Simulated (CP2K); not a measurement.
# GeHClF2 (SMILES [F][GeH]([F])[Cl]) at PM3

Aim: the vertical singlet–triplet gap of GeHClF2 at PM3, from 2 runs. 

The results are computed with CP2K 2026.2.

2 further runs of the same task are left out: 2 set aside as unsound or not needed.

**1. Starting point**

The species is GeHClF2 (5 atoms), meant as a singlet with charge 0. As SMILES, `[F][GeH]([F])[Cl]`. Geometry: relaxed at PBE0-D4/def2-TZVP.

Bond lengths: F1–Ge2 1.713 Å, Ge2–F3 1.713 Å, Ge2–Cl4 2.109 Å, Ge2–H5 1.520 Å. Angles: F1–Ge2–F3 105.2°, F1–Ge2–Cl4 107.8°, F3–Ge2–Cl4 107.8°, F1–Ge2–H5 110.6°, F3–Ge2–H5 110.6°, Cl4–Ge2–H5 114.3°.

**2. Energy and gradient at PM3**

File molecule.inp:

```
&GLOBAL
 PROJECT molecule
 RUN_TYPE ENERGY_FORCE
 PRINT_LEVEL MEDIUM
&END GLOBAL

&FORCE_EVAL
 METHOD QUICKSTEP
 &DFT
  CHARGE 0
  MULTIPLICITY 1
  &QS
   METHOD PM3
   EPS_DEFAULT 1.0E-10
   &SE
    &COULOMB
     CUTOFF [angstrom] 50
     RC_RANGE [angstrom] 0
    &END COULOMB
    &EXCHANGE
     CUTOFF [angstrom] 50
     RC_RANGE [angstrom] 0
    &END EXCHANGE
   &END SE
  &END QS
  &POISSON
   PERIODIC NONE
   POISSON_SOLVER ANALYTIC
  &END POISSON
  &SCF
   SCF_GUESS ATOMIC
   EPS_SCF 1.0E-06
   MAX_SCF 150
   &DIAGONALIZATION
    ALGORITHM STANDARD
   &END DIAGONALIZATION
   &MIXING
    METHOD DIRECT_P_MIXING
    ALPHA 0.4
   &END MIXING
  &END SCF
  &PRINT
   &MOMENTS
    PERIODIC F
    REFERENCE COM
    MAX_MOMENT 1
   &END MOMENTS
   &MO ON
    ENERGIES T
    OCCUPATION_NUMBERS T
    NDIGITS 6
    &EACH
     QS_SCF 0
    &END EACH
    ADD_LAST NUMERIC
   &END MO
   &HIRSHFELD OFF
   &END HIRSHFELD
  &END PRINT
 &END DFT
 &SUBSYS
  &CELL
   ABC [angstrom] 12.7 12.7 12.9
   PERIODIC NONE
  &END CELL
  &COORD
   UNIT bohr
   F      2.9056429     1.3222414    -0.4344480
   Ge     0.0315584    -0.0222988     0.2095706
   F     -2.1270757     2.3598900    -0.1753666
   Cl    -0.6803014    -2.7784643    -2.5804210
   H     -0.0355269    -1.0202631     2.9026193
  &END COORD
  &TOPOLOGY
   &CENTER_COORDINATES
   &END CENTER_COORDINATES
  &END TOPOLOGY
 &END SUBSYS
 &PRINT
  &FORCES ON
  &END FORCES
 &END PRINT
&END FORCE_EVAL
```

Command:

```sh
$ OMP_NUM_THREADS=1 cp2k.psmp molecule.inp > molecule.out
```

Log:

```text
CP2K| version string:                                       CP2K version 2026.2
[...]
 GLOBAL| Method name                                                        CP2K
[...]
 GLOBAL| Run type                                                   ENERGY_FORCE
[...]
                             - Atoms:                                          5
[...]
                             - Spherical basis functions:                     17
[...]
 Number of electrons:                                                         26
[...]
     1 P_Mix/Diag. 0.40E+00    0.0     0.69388421       -45.2437780934 -4.52E+01
[...]
    18 DIIS/Diag.  0.25E-06    0.0     0.00000069       -47.9004297465 -1.98E-12
  *** SCF run converged in    18 steps ***
  Core-core repulsion energy [eV]:                           1249.18660633044715
  Core Hamiltonian energy [eV]:                             -2192.14311713827738
  Two-electron integral energy [eV]:                         -720.96093983703599
  Electronic energy [eV]:                                   -2552.62358705679526
  Total energy [eV]:                                        -1303.43698072634834
  Atomic reference energy [eV]:                              1296.35407201266071
  Heat of formation [kcal/mol]:                              -163.33576812203290
[...]
 SE_DIPOLE| Moment [Debye]          0.04156127       0.70184381      -2.00563982
 SE_DIPOLE| Derivative [a.u.]       0.00000000       0.00000000       0.00000000
 ENERGY| Total FORCE_EVAL ( QS ) energy [hartree]            -47.900429746512543
 FORCES| Atomic forces [hartree/bohr]
 FORCES|   Atom     x               y               z               |f|
 FORCES|      1  1.81093285E-03  1.72959049E-03 -2.76703399E-03   3.73194830E-03
 FORCES|      2  1.37582151E-03  3.16598710E-03  1.38665388E-02   1.42897605E-02
 FORCES|      3 -1.25157436E-03  2.36662685E-03 -2.61067925E-03   3.73938594E-03
 FORCES|      4 -1.49769193E-03 -5.68942228E-03 -6.30221762E-03   8.62151691E-03
 FORCES|      5 -4.37488066E-04 -1.57278217E-03 -2.18660791E-03   2.72878978E-03
 FORCES| Sum     9.71445147E-16 -8.32667268E-17 -2.77555756E-16
 FORCES| Total atomic force                                       1.01374366E-15
[...]
```

Wall time 0.42 s (1 thread of Arm Neoverse N1, shared host); peak memory 0.13 GiB.

**3. The triplet, same level**

File run.inp:

```
&GLOBAL
 PROJECT run
 RUN_TYPE ENERGY_FORCE
 PRINT_LEVEL MEDIUM
&END GLOBAL

&FORCE_EVAL
 METHOD QUICKSTEP
 &DFT
  MULTIPLICITY 3
  LSD T
  &QS
   METHOD PM3
   EPS_DEFAULT 1.0E-10
   &SE
    &COULOMB
     CUTOFF [angstrom] 50
     RC_RANGE [angstrom] 0
    &END COULOMB
    &EXCHANGE
     CUTOFF [angstrom] 50
     RC_RANGE [angstrom] 0
    &END EXCHANGE
   &END SE
  &END QS
  # isolated system
  &POISSON
   PERIODIC NONE
   POISSON_SOLVER ANALYTIC
  &END POISSON
  # self-consistent field
  &SCF
   SCF_GUESS ATOMIC
   EPS_SCF 1.0E-06
   MAX_SCF 150
   &DIAGONALIZATION
    ALGORITHM STANDARD
   &END DIAGONALIZATION
   &MIXING
    METHOD DIRECT_P_MIXING
    ALPHA 0.4
   &END MIXING
  &END SCF
  # extra output
  &PRINT
   &MOMENTS
    PERIODIC F
    REFERENCE COM
    MAX_MOMENT 1
   &END MOMENTS
   &MO ON
    ENERGIES T
    OCCUPATION_NUMBERS T
    NDIGITS 6
    &EACH
     QS_SCF 0
    &END EACH
    ADD_LAST NUMERIC
   &END MO
   &HIRSHFELD OFF
   &END HIRSHFELD
  &END PRINT
 &END DFT
 &SUBSYS
  # box in angstrom
  &CELL
   ABC 12.7 12.7 12.9
   PERIODIC NONE
  &END CELL
  &COORD
   UNIT bohr
   F      2.9056429     1.3222414    -0.4344480
   Ge     0.0315584    -0.0222988     0.2095706
   F     -2.1270757     2.3598900    -0.1753666
   Cl    -0.6803014    -2.7784643    -2.5804210
   H     -0.0355269    -1.0202631     2.9026193
  &END COORD
  &TOPOLOGY
   &CENTER_COORDINATES
   &END CENTER_COORDINATES
  &END TOPOLOGY
 &END SUBSYS
 # extra output
 &PRINT
  &FORCES ON
  &END FORCES
 &END PRINT
&END FORCE_EVAL
```

Command:

```sh
$ OMP_NUM_THREADS=1 cp2k.psmp -i run.inp > run.out 2>&1
```

Log:

```text
CP2K| version string:                                       CP2K version 2026.2
[...]
 GLOBAL| Method name                                                        CP2K
[...]
 GLOBAL| Run type                                                   ENERGY_FORCE
[...]
                             - Atoms:                                          5
[...]
                             - Spherical basis functions:                     17
[...]
 Number of electrons:                                                         14
[...]
     1 P_Mix/Diag. 0.40E+00    0.0     0.40905725       -45.2437780934 -4.52E+01
[...]
    34 DIIS/Diag.  0.13E-06    0.0     0.00000068       -47.7917868322 -8.53E-13
  *** SCF run converged in    34 steps ***
  Core-core repulsion energy [eV]:                           1249.18660633044715
  Core Hamiltonian energy [eV]:                             -2182.55736445865114
  Two-electron integral energy [eV]:                         -734.21979710659616
  Electronic energy [eV]:                                   -2549.66726301194922
  Total energy [eV]:                                        -1300.48065668150207
  Atomic reference energy [eV]:                              1296.35407201266071
  Heat of formation [kcal/mol]:                               -95.16131067780884
[...]
 SE_DIPOLE| Moment [Debye]          0.75751783       3.46705997       0.82781755
 SE_DIPOLE| Derivative [a.u.]       0.00000000       0.00000000       0.00000000
 ENERGY| Total FORCE_EVAL ( QS ) energy [hartree]            -47.791786832192813
 FORCES| Atomic forces [hartree/bohr]
 FORCES|   Atom     x               y               z               |f|
 FORCES|      1  7.40121911E-03  2.20600164E-03 -4.69697862E-03   9.03914242E-03
 FORCES|      2  8.83588878E-03  3.05686506E-02  4.90406283E-02   5.84593753E-02
 FORCES|      3 -6.36094119E-03  5.04953075E-03 -3.98962669E-03   9.04856092E-03
 FORCES|      4 -8.96145742E-03 -3.47916682E-02 -3.47428858E-02   4.99783554E-02
 FORCES|      5 -9.14709277E-04 -3.03251480E-03 -5.61113722E-03   6.44342300E-03
 FORCES| Sum    -4.99600361E-16  1.66533454E-16  1.11022302E-16
 FORCES| Total atomic force                                       5.38200579E-16
[...]
```

Wall time 0.48 s (1 thread of Arm Neoverse N1, shared host); peak memory 0.13 GiB.

**4. Outcome**

Level: PM3.

| quantity | value |
| --- | --- |
| singlet: total energy | -47.90043 Eh |
| singlet: dipole moment | 2.13 D |
| singlet: HOMO energy | -11.09 eV |
| singlet: heat of formation at this unrelaxed shape | -163.3 kcal/mol |
| singlet: largest force on an atom | 0.735 eV/Å |
| triplet: total energy | -47.79179 Eh |
| triplet: dipole moment | 3.64 D |
| triplet: HOMO energy (highest over α and β) | -8.26 eV |
| triplet: heat of formation at this unrelaxed shape | -95.2 kcal/mol |
| triplet: largest force on an atom | 3.006 eV/Å |
| vertical energy of the triplet above the singlet | 2.956 eV |

At this shape the triplet lies 2.96 eV (68 kcal/mol) above the singlet. The largest force (singlet) is 0.73 eV/Å: the shape isn't a stationary point for this species at this level.
